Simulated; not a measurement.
# KHfO2: from a guess to a relaxed structure, part 4 of 4

Where does this trial cell of KHfO2 go when cell and atoms are let free?

DFT PBE, scalar-relativistic, plane waves, PAW.

### Step 5. Changing settings: occupations.method tetrahedron_uncorrected, width left out

input.yaml

```yaml
crystal:
  lattice:
    - [3.7337682465, 0.0, 0.0]
    - [-1.8668841232, 3.2335381533, 0.0]
    - [0.0, 0.0, 7.6221918175]
  atoms:
    - { symbol: K, position: [0.0, 0.0, 0.5] }
    - { symbol: Hf, position: [0.0, 0.0, 0.0] }
    - { symbol: O, position: [0.6666666667, 0.3333333333, 0.5] }
    - { symbol: O, position: [0.3333333333, 0.6666666667, 0.0] }
basis:
  ecutwfc: 420
kpoints:
  mp_grid: { grid: [12, 12, 6] }
hamiltonian:
  xc: pbe
scf:
  occupations: { method: tetrahedron_uncorrected }
output:
  forces: true
  eigenvalues: true
  stress: true
```

Started as:

```
$ dft run input.yaml --threads 1 --pin off --max-ram 2560MiB --backend cpu --events-out ev --progress --plain --runs-dir out
```

The log of the run, cut to the lines that bear on the results:

```text
Warning: RAYON_NUM_THREADS=1 ignored (pool sized by the plan → 1); use --threads N
[...]
Pseudopotentials: kind: paw
Pseudopotential: K, paw, valence charge 9, recommended cutoff 420 eV (normal), K.paw
Pseudopotential: Hf, paw, valence charge 26, recommended cutoff 420 eV (normal), Hf.paw
Pseudopotential: O, paw, valence charge 6, recommended cutoff 420 eV (normal), O.paw
Functional definition: PBE
[...]
Crystal: 4 atoms, lattice volume = 92.025 Å³
[...]
--- Forces (eV/Å), atoms counted from 1 ---
  atom   1  K      0.00000000     0.00000000     0.00000000
  atom   2  Hf     0.00000000     0.00000000     0.00000000
  atom   3  O      0.00000000    -0.00000000     0.00000000
  atom   4  O      0.00000000     0.00000000     0.00000000
[...]
--- Stress (GPa, compression-positive) ---
       -0.052547      -0.000000       0.000000
        0.000000      -0.052547       0.000000
        0.000000       0.000000       0.080662
  P = ⅓ Tr σ = -0.0081 GPa (-0.081 kbar)
--- Band table (eV; the first three rows and the last of 76) ---
[...]
```

It took 19 s on 1 thread of Intel Xeon Platinum 8259CL at 2.50GHz (Skylake/Cascade Lake), shared host; peak memory 0.48 GiB.

```csv
run,ending,energy change,pressure (GPa),gap (eV),force (eV/Å),cycles,time
step 4,converged,0,0.0,0.00,0.00,-,4.7 min
variant,converged,+1.9 meV/atom (σ→0),0.0,0.00,0.00,11,19 s
```

Changing the smearing moves the energy by +1.9 meV/atom (σ→0 values).

### Step 6. What came out

The summary covers parts 1 to 4. Changes of volume or cell count from the first structure of part 1.

```
                                                              quantity                                                                       value
                                symmetry at the end (tolerance 0.05 Å)                                                 space group P-6m2 (No. 187)
                                                     conventional cell  a = 3.734 Å, b = 3.734 Å, c = 7.622 Å, α = 90.00°, β = 90.00°, γ = 120.00°
                                                                volume                                                               23.01 Å³/atom
energy over the elements (uncorrected; H, N, O, F and Cl as molecules)                                                               -0.61 eV/atom
                                                       gap on the mesh                                                                none (metal)
```

The space group P-6m2 (No. 187) is kept, and the volume per atom grows by 8.2 % from the first guess. It lies below the elements, which doesn't yet make it stable: competing phases were not computed in this session. No finished test with a distortion of lower symmetry is shown, so the end may be a saddle point. The runs treat Hf without spin-orbit coupling. The final runs have no spin polarisation, so no magnetic state was tried and one may lie lower.
